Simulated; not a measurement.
# ZnGa4Si3: a trial structure relaxed, part 2 of 3

Aim: relax ZnGa4Si3 from this start, VCu3S4 type (P-43m, No. 215), and see where it ends.

DFT PBE, scalar-relativistic, plane waves, PAW. Earlier steps stand in the parts before.

## (3) Rough relaxation on the coarse mesh

input.yaml reads:

```yaml
crystal:
  lattice:
    - [5.2932891941, 0.0, 0.0]
    - [0.0, 5.2932891941, 0.0]
    - [0.0, 0.0, 5.2932891941]
  atoms:
    - { symbol: Zn, position: [0.0, 0.0, 0.0] }
    - { symbol: Ga, position: [0.235, 0.235, 0.235] }
    - { symbol: Ga, position: [0.235, 0.765, 0.765] }
    - { symbol: Ga, position: [0.765, 0.765, 0.235] }
    - { symbol: Ga, position: [0.765, 0.235, 0.765] }
    - { symbol: Si, position: [0.5, 0.0, 0.0] }
    - { symbol: Si, position: [0.0, 0.5, 0.0] }
    - { symbol: Si, position: [0.0, 0.0, 0.5] }
basis:
  ecutwfc: 420
kpoints:
  mp_grid: { grid: [4, 4, 4] }
hamiltonian:
  xc: pbe
scf:
  occupations: { method: gaussian, width: 0.1 }
  lower_state_search: "off"
output:
  forces: true
  stress: true
  eigenvalues: true
relax:
  adjacent_minimum: "off"
  f_tol: 0.04
  max_steps: 70
  cell: { stress_tol: 0.4 }
```

Started as:

```sh
> dft run input.yaml --threads 1 --pin off --max-ram 2560MiB --backend cpu --events-out ev --progress --plain --runs-dir out
```

What it wrote:

```text
Warning: RAYON_NUM_THREADS=1 ignored (pool sized by the plan → 1); use --threads N
Engine: dft, aarch64-unknown-linux-gnu
Pseudopotentials: kind: paw
Pseudopotential: Zn, paw, valence charge 12, recommended cutoff 420 eV (normal), Zn.paw
Pseudopotential: Ga, paw, valence charge 13, recommended cutoff 420 eV (normal), Ga.paw
Pseudopotential: Si, paw, valence charge 4, recommended cutoff 420 eV (normal), Si.paw
Functional definition: PBE
  parameter kappa = 0.804
  parameter beta = 0.06672455060314922
  exchange = pbe_x(kappa = kappa, mu = beta*pi^2/3)
  correlation = pbe_c(beta = beta)
Crystal: 8 atoms, lattice volume = 148.312 Å³
Basis set: ecut = 420 eV, 2945 PW (Γ), exchange–correlation on 72×72×72 points (8 copies of the dense FFT grid, shifted against one another)
Bands: 46, of which v1, the nominal top of the filled ones, is band 38 counted from 1 (37 counted from 0)
Symmetry: 24 space group operations
Space group: P-43m (ITA 215), of the structure as read, at distance tolerance 5.3e-5 Å
k-points: 10 of 64 (time reversal used)
Non-local potential: Zn, projectors of the file, l = 0: 2, l = 1: 2, l = 2: 3, l = 3: 1
Non-local potential: Ga, projectors of the file, l = 0: 2, l = 1: 2, l = 2: 3, l = 3: 1
Non-local potential: Si, projectors of the file, l = 0: 2, l = 1: 2, l = 2: 2
PAW form: soft (Blöchl's): semilocal exchange-correlation on the pseudo side does not see the compensation charge
PAW one-centre angular grid: Zn, 590 points (default); XC on 64 Gauss nodes
PAW one-centre angular grid: Ga, 590 points (default); XC on 64 Gauss nodes
PAW one-centre angular grid: Si, 110 points (default); XC on 64 Gauss nodes
Initial density: superposition of atomic densities (neutral atoms: chi_scale 0, normalization atom), corrected by the library's trained network
Initial wavefunctions: pseudopotential atomic-orbital guess
Functional: x = pbe(κ = 0.804, μ = 0.2195149727645171), c = pbe(β = 0.06672455060314922)
SCF iter   1: F=—  HF=-20351.174656 eV  |F-HF|=—  |Δ(HF+E_count)|=         —  Δρ=4.64e-3  dr2=3.01e-2  ethr=1.77e-3  ⟨swp⟩=6.6  Hψ=1965  notcnv=0  defer=1
preconditioner: auto → LDOS  [insulator: Δε(μ)=0.168 eV  Ē_g=13.874 eV  σ=0.100 eV  W_gap=0.74  n_scr=32 (ndim 8)  ℏωp=26.6 eV  f_vac=0.011  D(μ)=1.61/eV (n_scr^D=6)  ε∞_Penn≈4.7  β→1.0]
SCF iter   2: F=—  HF=-20351.191187 eV  |F-HF|=—  |Δ(HF+E_count)|=   1.65e-2  Δρ=7.06e-3  dr2=6.22e-2  ethr=3.96e-5  ⟨swp⟩=2.0  Hψ=973  notcnv=0  defer=25
SCF iter   3: F=—  HF=-20351.172099 eV  |F-HF|=—  |Δ(HF+E_count)|=   1.91e-2  Δρ=2.73e-3  dr2=7.06e-3  ethr=3.96e-5  ⟨swp⟩=2.1  Hψ=667  notcnv=0  defer=25
SCF iter   4: F=—  HF=-20351.168996 eV  |F-HF|=—  |Δ(HF+E_count)|=   3.10e-3  Δρ=3.32e-4  dr2=4.00e-4  ethr=9.28e-6  ⟨swp⟩=2.0  Hψ=668  notcnv=0  defer=2
SCF iter   5: F=—  HF=-20351.168880 eV  |F-HF|=—  |Δ(HF+E_count)|=   1.16e-4  Δρ=6.18e-5  dr2=6.18e-6  ethr=5.27e-7  ⟨swp⟩=2.3  Hψ=668  notcnv=0  defer=2
SCF iter   6: F=—  HF=-20351.168977 eV  |F-HF|=—  |Δ(HF+E_count)|=   9.71e-5  Δρ=3.77e-5  dr2=1.33e-6  ethr=8.13e-9  ⟨swp⟩=2.0  Hψ=815  notcnv=0  defer=2
SCF iter   7: F=-20351.168976 eV  HF=-20351.168976 eV  |F-HF|=2.73e-8  |Δ(HF+E_count)|=   1.08e-6  Δρ=6.18e-6  dr2=6.02e-8  ethr=1.32e-10  ⟨swp⟩=8.6  Hψ=2432  notcnv=0
SCF 1 converged in 7 iterations: F = -20351.168976 eV  dr2 = 6.02e-8
relax step   1: F+E_penalty+E_count = -20351.16897584 eV  Δ(F+E_penalty+E_count) = +0.000e0 eV  max|allowed force component| = 3.047e0 eV/Å  Δτ_max = 0.0000 Å  P = +31.163 GPa  Ω = 148.312 Å³  (7 SCF iters, dr2 threshold 1.00e-7 eV, accepted)
Crystal: 8 atoms, lattice volume = 167.197 Å³
Basis set: ecut = 420 eV, 3239 PW (Γ), exchange–correlation on 72×72×72 points (8 copies of the dense FFT grid, shifted against one another)
Initial density: handed on by an earlier stage of this run
Initial wavefunctions: those handed on with the density
iter 1 solved again at ethr=4.50e-4 eV; its pass at ethr=3.10e-3 eV (dr2=3.42e-1 eV) is discarded
SCF iter   1: F=—  HF=-20354.940219 eV  |F-HF|=—  |Δ(HF+E_count)|=         —  Δρ=1.28e-2  dr2=3.48e-1  ethr=4.50e-4  ⟨swp⟩=1.1  Hψ=2703  notcnv=0
preconditioner: auto → Resta (q_TF=auto, 2.392 Å⁻¹)  ε∞=4.5  [insulator: Δε(μ)=0.117 eV  Ē_g=13.371 eV  σ=0.100 eV  W_gap=0.51  n_scr=32 (ndim 8)  ℏωp=25.0 eV  f_vac=0.025  D(μ)=0.82/eV (n_scr^D=0)  ε∞_Penn≈4.5]
SCF iter   2: F=—  HF=-20354.852827 eV  |F-HF|=—  |Δ(HF+E_count)|=   8.74e-2  Δρ=4.77e-3  dr2=5.77e-2  ethr=4.50e-4  ⟨swp⟩=2.6  Hψ=727  notcnv=0
SCF iter   3: F=—  HF=-20354.841087 eV  |F-HF|=—  |Δ(HF+E_count)|=   1.17e-2  Δρ=3.53e-3  dr2=1.44e-2  ethr=7.59e-5  ⟨swp⟩=2.0  Hψ=899  notcnv=0  defer=5
SCF iter   4: F=—  HF=-20354.835959 eV  |F-HF|=—  |Δ(HF+E_count)|=   5.13e-3  Δρ=9.99e-4  dr2=1.77e-3  ethr=1.90e-5  ⟨swp⟩=2.2  Hψ=874  notcnv=0  defer=7
SCF iter   5: F=—  HF=-20354.836928 eV  |F-HF|=—  |Δ(HF+E_count)|=   9.69e-4  Δρ=5.86e-4  dr2=5.20e-4  ethr=2.33e-6  ⟨swp⟩=2.0  Hψ=865  notcnv=0  defer=2
SCF iter   6: F=—  HF=-20354.837082 eV  |F-HF|=—  |Δ(HF+E_count)|=   1.54e-4  Δρ=1.58e-4  dr2=6.48e-5  ethr=6.84e-7  ⟨swp⟩=2.0  Hψ=812  notcnv=0  defer=2
SCF iter   7: F=—  HF=-20354.837116 eV  |F-HF|=—  |Δ(HF+E_count)|=   3.34e-5  Δρ=5.40e-5  dr2=5.48e-6  ethr=8.53e-8  ⟨swp⟩=2.1  Hψ=810  notcnv=0  defer=2
SCF iter   8: F=-20354.837126 eV  HF=-20354.837126 eV  |F-HF|=1.31e-7  |Δ(HF+E_count)|=   9.81e-6  Δρ=2.29e-5  dr2=7.68e-7  ethr=1.05e-9  ⟨swp⟩=9.7  Hψ=2649  notcnv=0
SCF 2 converged in 8 iterations: F = -20354.837126 eV  dr2 = 7.68e-7
relax step   2: F+E_penalty+E_count = -20354.83712572 eV  Δ(F+E_penalty+E_count) = -3.668e0 eV  max|allowed force component| = 1.263e0 eV/Å  Δτ_max = 0.0910 Å  P = +10.780 GPa  Ω = 167.197 Å³  energy of the carried Pulay correction = -7.078e-3 eV  (8 SCF iters, dr2 threshold 8.00e-7 eV, accepted)
Crystal: 8 atoms, lattice volume = 173.668 Å³
Basis set: ecut = 420 eV, 3407 PW (Γ), exchange–correlation on 72×72×72 points (8 copies of the dense FFT grid, shifted against one another)
iter 1 solved again at ethr=3.05e-4 eV; its pass at ethr=3.10e-3 eV (dr2=2.32e-1 eV) is discarded
SCF iter   1: F=—  HF=-20355.926817 eV  |F-HF|=—  |Δ(HF+E_count)|=         —  Δρ=8.58e-3  dr2=2.37e-1  ethr=3.05e-4  ⟨swp⟩=1.7  Hψ=2572  notcnv=0
preconditioner: auto → Kerker (q_TF=auto, 2.377 Å⁻¹)  [metal: Δε(μ)=0.096 eV  Ē_g=12.977 eV  σ=0.100 eV  W_gap=0.49  n_scr=32 (ndim 8)  ℏωp=24.6 eV  f_vac=0.005  D(μ)=2.59/eV (n_scr^D=18)]
SCF iter   2: F=—  HF=-20355.889687 eV  |F-HF|=—  |Δ(HF+E_count)|=   3.71e-2  Δρ=4.64e-3  dr2=9.62e-2  ethr=3.05e-4  ⟨swp⟩=1.6  Hψ=610  notcnv=0
SCF iter   3: F=—  HF=-20355.877598 eV  |F-HF|=—  |Δ(HF+E_count)|=   1.21e-2  Δρ=2.53e-3  dr2=7.02e-3  ethr=1.27e-4  ⟨swp⟩=2.1  Hψ=905  notcnv=0
SCF iter   4: F=—  HF=-20355.871843 eV  |F-HF|=—  |Δ(HF+E_count)|=   5.75e-3  Δρ=1.04e-3  dr2=2.67e-3  ethr=9.24e-6  ⟨swp⟩=2.5  Hψ=950  notcnv=0  defer=1
SCF iter   5: F=—  HF=-20355.872390 eV  |F-HF|=—  |Δ(HF+E_count)|=   5.47e-4  Δρ=9.00e-4  dr2=1.32e-3  ethr=3.51e-6  ⟨swp⟩=2.2  Hψ=849  notcnv=0  defer=1
SCF iter   6: F=—  HF=-20355.871894 eV  |F-HF|=—  |Δ(HF+E_count)|=   4.97e-4  Δρ=2.65e-4  dr2=3.58e-4  ethr=1.74e-6  ⟨swp⟩=2.0  Hψ=788  notcnv=0  defer=1
SCF iter   7: F=—  HF=-20355.872123 eV  |F-HF|=—  |Δ(HF+E_count)|=   2.29e-4  Δρ=1.31e-4  dr2=3.11e-5  ethr=4.71e-7  ⟨swp⟩=2.2  Hψ=637  notcnv=0  defer=1
SCF iter   8: F=—  HF=-20355.872137 eV  |F-HF|=—  |Δ(HF+E_count)|=   1.38e-5  Δρ=2.71e-5  dr2=2.09e-6  ethr=4.09e-8  ⟨swp⟩=3.0  Hψ=862  notcnv=0  defer=1
SCF iter   9: F=-20355.872138 eV  HF=-20355.872138 eV  |F-HF|=6.48e-8  |Δ(HF+E_count)|=   1.37e-6  Δρ=6.89e-6  dr2=1.64e-7  ethr=1.05e-9  ⟨swp⟩=11.1  Hψ=2330  notcnv=0
SCF 3 converged in 9 iterations: F = -20355.872138 eV  dr2 = 1.64e-7
relax step   3: F+E_penalty+E_count = -20355.87213811 eV  Δ(F+E_penalty+E_count) = -1.035e0 eV  max|allowed force component| = 6.139e-1 eV/Å  Δτ_max = 0.1194 Å  P = +3.017 GPa  Ω = 173.668 Å³  energy of the carried Pulay correction = -9.313e-3 eV  (9 SCF iters, dr2 threshold 8.00e-7 eV, accepted)
[... 12 lines left out ...]
relax step   4: F+E_penalty+E_count = -20356.44717710 eV  Δ(F+E_penalty+E_count) = -5.750e-1 eV  max|allowed force component| = 2.279e-1 eV/Å  Δτ_max = 0.1959 Å  P = -0.375 GPa  Ω = 166.903 Å³  energy of the carried Pulay correction = -6.974e-3 eV  (8 SCF iters, dr2 threshold 8.00e-7 eV, accepted)
[... 9 lines left out ...]
relax step   5: F+E_penalty+E_count = -20356.48146032 eV  Δ(F+E_penalty+E_count) = -3.428e-2 eV  max|allowed force component| = 2.030e-1 eV/Å  Δτ_max = 0.0196 Å  P = -0.350 GPa  Ω = 165.390 Å³  energy of the carried Pulay correction = -6.437e-3 eV  (5 SCF iters, dr2 threshold 8.00e-7 eV, accepted)
[... 11 lines left out ...]
relax step   6: F+E_penalty+E_count = -20356.65495008 eV  Δ(F+E_penalty+E_count) = -1.735e-1 eV  max|allowed force component| = 1.075e-1 eV/Å  Δτ_max = 0.1617 Å  P = +1.051 GPa  Ω = 152.974 Å³  energy of the carried Pulay correction = -1.829e-3 eV  (7 SCF iters, dr2 threshold 8.00e-7 eV, accepted)
[... 11 lines left out ...]
relax step   7: F+E_penalty+E_count = -20356.66279871 eV  Δ(F+E_penalty+E_count) = -7.849e-3 eV  max|allowed force component| = 3.372e-2 eV/Å  Δτ_max = 0.0473 Å  P = +0.677 GPa  Ω = 151.959 Å³  energy of the carried Pulay correction = -1.436e-3 eV  (7 SCF iters, dr2 threshold 8.00e-7 eV, accepted)
[... 11 lines left out ...]
relax step   8: F+E_penalty+E_count = -20356.66858057 eV  Δ(F+E_penalty+E_count) = -5.782e-3 eV  max|allowed force component| = 1.055e-3 eV/Å  Δτ_max = 0.0221 Å  P = -0.139 GPa  Ω = 154.711 Å³  energy of the carried Pulay correction = -2.497e-3 eV  (6 SCF iters, dr2 threshold 8.00e-7 eV, accepted)
Initial wavefunctions: pseudopotential atomic-orbital guess (no wavefunctions were taken with the density)
iter 1 solved again at ethr=1.07e-6 eV; its pass at ethr=3.10e-3 eV (dr2=8.13e-4 eV) is discarded
SCF iter   1: F=—  HF=-20356.665254 eV  |F-HF|=—  |Δ(HF+E_count)|=         —  Δρ=6.52e-4  dr2=1.48e-5  ethr=1.07e-6  ⟨swp⟩=2.3  Hψ=2772  notcnv=0
preconditioner: auto → Resta (q_TF=auto, 2.423 Å⁻¹)  ε∞=5.1  [insulator: Δε(μ)=0.271 eV  Ē_g=12.865 eV  σ=0.100 eV  W_gap=0.81  n_scr=32 (ndim 8)  ℏωp=26.0 eV  f_vac=0.000  D(μ)=2.18/eV (n_scr^D=6)  ε∞_Penn≈5.1]
SCF iter   2: F=—  HF=-20356.669145 eV  |F-HF|=—  |Δ(HF+E_count)|=   3.89e-3  Δρ=3.33e-4  dr2=5.56e-6  ethr=1.95e-8  ⟨swp⟩=2.2  Hψ=808  notcnv=0
SCF iter   3: F=—  HF=-20356.670381 eV  |F-HF|=—  |Δ(HF+E_count)|=   1.24e-3  Δρ=6.56e-5  dr2=9.73e-7  ethr=7.32e-9  ⟨swp⟩=2.6  Hψ=889  notcnv=0
SCF iter   4: F=—  HF=-20356.670419 eV  |F-HF|=—  |Δ(HF+E_count)|=   3.83e-5  Δρ=5.25e-6  dr2=3.33e-8  ethr=1.28e-9  ⟨swp⟩=2.0  Hψ=821  notcnv=0
SCF iter   5: F=—  HF=-20356.670419 eV  |F-HF|=—  |Δ(HF+E_count)|=   2.30e-8  Δρ=2.52e-6  dr2=7.31e-9  ethr=6.74e-12  ⟨swp⟩=7.5  Hψ=1940  notcnv=0
SCF iter   6: F=-20356.670419 eV  HF=-20356.670419 eV  |F-HF|=5.91e-9  |Δ(HF+E_count)|=   1.42e-8  Δρ=1.30e-6  dr2=2.46e-9  ethr=6.74e-12  ⟨swp⟩=4.0  Hψ=1521  notcnv=0
SCF 9 converged in 6 iterations: F = -20356.670419 eV  dr2 = 2.46e-9
relax step   9: F+E_penalty+E_count = -20356.67041934 eV  Δ(F+E_penalty+E_count) = -1.839e-3 eV  max|allowed force component| = 1.002e-3 eV/Å  Δτ_max = 0.0000 Å  P = -0.155 GPa  Ω = 154.711 Å³  stress off target by 1.55e-1 GPa  SCF on the basis re-selected at this cell (its energy is not comparable with the rows above)  (6 SCF iters)
basis re-selected at this cell: Δ(F+E_penalty+E_count) = -1.839e-3 eV, ΔP = -0.016 GPa vs the last step (what re-selecting the basis moved, of the pressure what is left beyond the Pulay correction that the steps carried, after the strain that the cell walked since its last selection, with what the two solves' SCF thresholds leave and, on support functions, any second-order correction that the steps lacked; it is no measure of the basis error at this ecutwfc). This SCF's stress stands 1.55e-1 GPa from its target on what of the cell is left free (relax.cell.stress_tol is 4.00e-1 GPa) and its largest allowed force component is 1.00e-3 eV/Å (relax.f_tol is 4.00e-2 eV/Å): within both
SCF converged after 6 iterations
Free energy (F): -20356.670419 eV
Harris-Foulkes:  -20356.670419 eV  (|F-HF|=5.91e-9)
Internal energy: -20356.659531 eV  (E = F + TS)
E sigma→0 (E₀):  -20356.664975 eV
Entropy (-TS):   -0.010888 eV (-1.361 meV/atom)
Fermi energy:    7.730749 eV
--- Per-component energies (eV) ---
  E_band       = -173.815653
  E_kinetic    = 707.174496
  E_local      = -10128.386382  (includes V_loc(G=0)·N_el)
  E_nonlocal   = 2378.840308
  E_hartree    = 4658.559331
  E_xc         = -578.718831
  E_vxc        = -422.935730  (∫ρ·V_xc dr)
  E_paw        = -11307.105880  (= ΣΔE_a)
  E_vpaw       = -2025.627845  (= ΣTr[D̂ρ^β])
  E_aug_tail   = -0.000898  (compensation charges beyond the density's cutoff)
  E_ewald      = -6087.021675
  E_smearing   = -0.010888  (= −TS)
  E_closure    = 0.000000  (closes the sum)
  Σ components = -20356.670419   (vs F -20356.670419, Δ=0.00e0)
--- Forces (eV/Å), atoms counted from 1 ---
  atom   1  Zn     0.00000000    -0.00000000     0.00000000
  atom   2  Ga     0.00100230     0.00100230     0.00100230
  atom   3  Ga     0.00100230    -0.00100230    -0.00100230
  atom   4  Ga    -0.00100230    -0.00100230     0.00100230
  atom   5  Ga    -0.00100230     0.00100230    -0.00100230
  atom   6  Si    -0.00000000     0.00000000     0.00000000
  atom   7  Si     0.00000000    -0.00000000     0.00000000
  atom   8  Si    -0.00000000    -0.00000000    -0.00000000
  max |Σ_I F_I| component: 9.27e-17 eV/Å
--- Stress (GPa, compression-positive) ---
       -0.154616      -0.000000       0.000000
       -0.000000      -0.154616      -0.000000
        0.000000      -0.000000      -0.154616
  P = ⅓ Tr σ = -0.1546 GPa (-1.546 kbar)
--- Band table (eV; the first three rows and the last of 10) ---
  k-point 0: bands = ["-6.8513", "-6.8513", "-6.8438", "-6.8051", "-6.8051", "-6.8051", "-6.7323", "-6.7323", "-6.7323", "-6.6988", "-6.6988", "-6.6988", "-6.6932", "-6.6932", "-6.6932", "-6.6890", "-6.6890", "-6.6662", "-6.6662", "-6.6662", "-3.2735", "-0.0652", "-0.0652", "0.5450", "0.5450", "0.5450", "1.7841", "1.7841", "1.8717", "1.8717", "1.8717", "2.5003", "6.5763", "6.5763", "6.5763", "6.7566", "6.7566", "6.7566", "8.0630", "9.3597", "9.3597", "9.5948", "9.5948", "9.5948", "11.2961", "11.2961"]
  k-point 1: bands = ["-6.8458", "-6.8396", "-6.8340", "-6.8087", "-6.8030", "-6.8030", "-6.7349", "-6.7285", "-6.7285", "-6.7146", "-6.7069", "-6.7041", "-6.7041", "-6.6896", "-6.6896", "-6.6856", "-6.6840", "-6.6701", "-6.6701", "-6.6688", "-2.9809", "-0.6607", "-0.0261", "0.4949", "0.5236", "0.5236", "0.7108", "1.8807", "2.0369", "2.0369", "2.3323", "4.3862", "5.3799", "5.6827", "5.8034", "5.8034", "6.9497", "6.9497", "9.0756", "9.3554", "9.5717", "9.5717", "9.9679", "10.9345", "10.9632", "11.5357"]
  k-point 2: bands = ["-6.8388", "-6.8344", "-6.8140", "-6.8069", "-6.8008", "-6.8008", "-6.7448", "-6.7414", "-6.7247", "-6.7247", "-6.7083", "-6.7081", "-6.7081", "-6.6853", "-6.6853", "-6.6830", "-6.6827", "-6.6761", "-6.6761", "-6.6715", "-2.3577", "-1.7098", "0.0126", "0.4919", "0.5045", "0.5045", "0.6304", "2.0020", "2.2334", "2.2334", "2.5536", "4.5227", "5.0535", "5.1724", "5.1724", "6.8705", "7.0703", "7.3974", "7.3974", "8.6901", "8.6901", "9.5206", "10.6950", "11.3635", "11.8331", "13.5094"]
  k-point 9: bands = ["-6.8379", "-6.8289", "-6.8289", "-6.8289", "-6.8030", "-6.8030", "-6.7397", "-6.7397", "-6.7397", "-6.7067", "-6.7067", "-6.7067", "-6.6922", "-6.6922", "-6.6922", "-6.6826", "-6.6826", "-6.6826", "-6.6648", "-6.6648", "-0.6515", "-0.6515", "-0.6515", "0.2374", "0.4947", "0.4947", "0.5441", "0.5441", "0.5441", "1.9889", "2.2095", "2.2095", "2.2095", "8.4901", "8.4901", "8.4901", "9.0746", "9.0746", "10.5028", "10.5028", "10.5028", "10.8595", "10.8595", "10.8595", "10.9941", "12.0015"]
--- Relaxed structure (8 steps of the walk, 8 accepted, 1 SCFs on fresh bases) ---
  F+E_penalty+E_count = -20356.67041934 eV   max|allowed force component| = 1.002e-3 eV/Å   (the final SCF, on the basis selected at the relaxed cell)
  cell:  # Å, volume = 154.7114 Å³
    - [5.3683488079652495, -3.530871564709932e-32, 4.940010266445152e-32]
    - [-3.736304092111237e-32, 5.3683488079652495, 5.598036330777459e-32]
    - [5.139023027365598e-32, 5.572357264852727e-32, 5.3683488079652495]
  atoms:
    - { symbol: Zn, position: [-3.604934009087201e-18, 9.012335022718014e-19, 9.012335022718007e-19] }
    - { symbol: Ga, position: [0.3018255867466802, 0.3018255867466802, 0.3018255867466802] }
    - { symbol: Ga, position: [0.3018255867466802, 0.6981744132533199, 0.6981744132533199] }
    - { symbol: Ga, position: [0.6981744132533199, 0.6981744132533197, 0.3018255867466802] }
    - { symbol: Ga, position: [0.6981744132533199, 0.3018255867466802, 0.6981744132533199] }
    - { symbol: Si, position: [0.5, 9.012335022717999e-19, 9.012335022718014e-19] }
    - { symbol: Si, position: [-3.604934009087201e-18, 0.5, 9.01233502271801e-19] }
    - { symbol: Si, position: [-3.604934009087202e-18, 9.01233502271799e-19, 0.5] }
```

Wall time 60 s (1 thread of Arm Neoverse V2, shared host); peak memory 0.34 GiB.

Relaxation path:

| step | energy from step 1 (eV/cell) | largest force component (eV/Å) | pressure (GPa) | volume (Å³) |
| --- | --- | --- | --- | --- |
| 1 | 0.0000 | 3.0475 | 31.16 | 148.31 |
| 2 | -3.6681 | 1.2629 | 10.78 | 167.20 |
| 3 | -4.7032 | 0.6139 | 3.02 | 173.67 |
| 4 | -5.2782 | 0.2279 | -0.37 | 166.90 |
| 5 | -5.3125 | 0.2030 | -0.35 | 165.39 |
| 6 | -5.4860 | 0.1075 | 1.05 | 152.97 |
| 7 | -5.4938 | 0.0337 | 0.68 | 151.96 |
| 8 | -5.4996 | 0.0011 | -0.14 | 154.71 |
| 9 | -5.5014 | 0.0010 | -0.15 | 154.71 |

Step 1 is the start. Step 9 repeats the geometry before it on a plane-wave basis chosen anew for that cell, so its energy need not be comparable with the rows above.

|  | before | after | change |
| --- | --- | --- | --- |
| a (Å) | 5.293 | 5.368 | +1.4 % |
| b (Å) | 5.293 | 5.368 | +1.4 % |
| c (Å) | 5.293 | 5.368 | +1.4 % |
| volume (Å³/atom) | 18.54 | 19.34 | +4.3 % |
| shortest distance (Å) | 2.155 | 2.526 | +17.3 % |
| space group (0.01 Å) | P-43m | P-43m | same |

The run keeps the 24 symmetry operations of the start, so it could not have lowered the symmetry.

(Continued in part 3 of 3.)
